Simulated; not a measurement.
# C2H7ClGe: the cost of one run

All numbers are computed with the Python package of the program. Level of theory: PBE0/def2-SVPD.

**1. The structure**

Bond lengths: C1–Ge2 1.890 Å, Ge2–C3 1.912 Å, Ge2–Cl4 2.158 Å, C1–H5 1.120 Å, C1–H6 1.117 Å, C1–H7 1.138 Å, Ge2–H8 1.511 Å, C3–H9 1.108 Å, C3–H10 1.147 Å, C3–H11 1.117 Å. Angles (14 of 18 angles, heavy atoms first): C1–Ge2–C3 108.0°, C1–Ge2–Cl4 110.3°, C3–Ge2–Cl4 107.4°, C1–Ge2–H8 110.3°, C3–Ge2–H8 108.7°, Cl4–Ge2–H8 112.0°, Ge2–C1–H5 112.4°, Ge2–C1–H6 113.8°, Ge2–C1–H7 110.4°, Ge2–C3–H9 112.4°, Ge2–C3–H10 111.1°, Ge2–C3–H11 111.0°, H5–C1–H6 109.4°, H5–C1–H7 104.9°.

The script reads c2h7clge.xyz:

```xyz
11

C    -0.91510    1.26500   -0.12940
Ge   -0.46550   -0.57080   -0.16970
C     1.34310   -0.75030    0.42410
Cl   -0.55910   -1.31890   -2.19150
H    -0.28860    1.87420   -0.83050
H    -0.87360    1.71650    0.89180
H    -1.98500    1.41940   -0.48410
H    -1.36090   -1.35090    0.76390
H     2.04950   -0.16050   -0.19230
H     1.46630   -0.35810    1.49530
H     1.65440   -1.82250    0.44320
```

**2. The code**

c2h7clge.py

```python
import dft as az

params = {
    "basis_set": "def2-SVPD",
    "functional": "pbe0",
}


def energy_of(molecule, charge=0, unpaired=0):
    calc = (
        molecule.calculation()
        .basis(gaussian=params["basis_set"])
        .functional(params["functional"])
        .scf(lower_state_search="off")
    )
    if charge:
        calc = calc.charge(charge)
    if unpaired:
        calc = calc.spin("collinear", total=unpaired)
    return calc.run(threads=1).report["free_energy_ev"]

geometry = az.Crystal.molecule_from_extxyz("c2h7clge.xyz")

parent = energy_of(geometry, 0, 0)
cation = energy_of(geometry, 1, 1)
print(f"E(N)   = {parent:.5f} eV")
print(f"E(N-1) = {cation:.5f} eV  (1 unpaired)")
print(f"vertical ionisation energy {cation - parent:.3f} eV")
anion = energy_of(geometry, -1, 1)
print(f"E(N+1) = {anion:.5f} eV  (1 unpaired)")
print(f"vertical electron affinity {parent - anion:.3f} eV" + ("" if anion < parent else " (unbound in this basis)"))
print(f"fundamental gap IP - EA = {cation + anion - 2 * parent:.3f} eV")
```

**3. Running it**

On the command line:

```sh
python c2h7clge.py
```

Q: Estimate wall time and peak memory on 1 thread of Intel Xeon 6975P-C (Granite Rapids), shared host.

About 19 s, with a peak of 0.64 GiB.
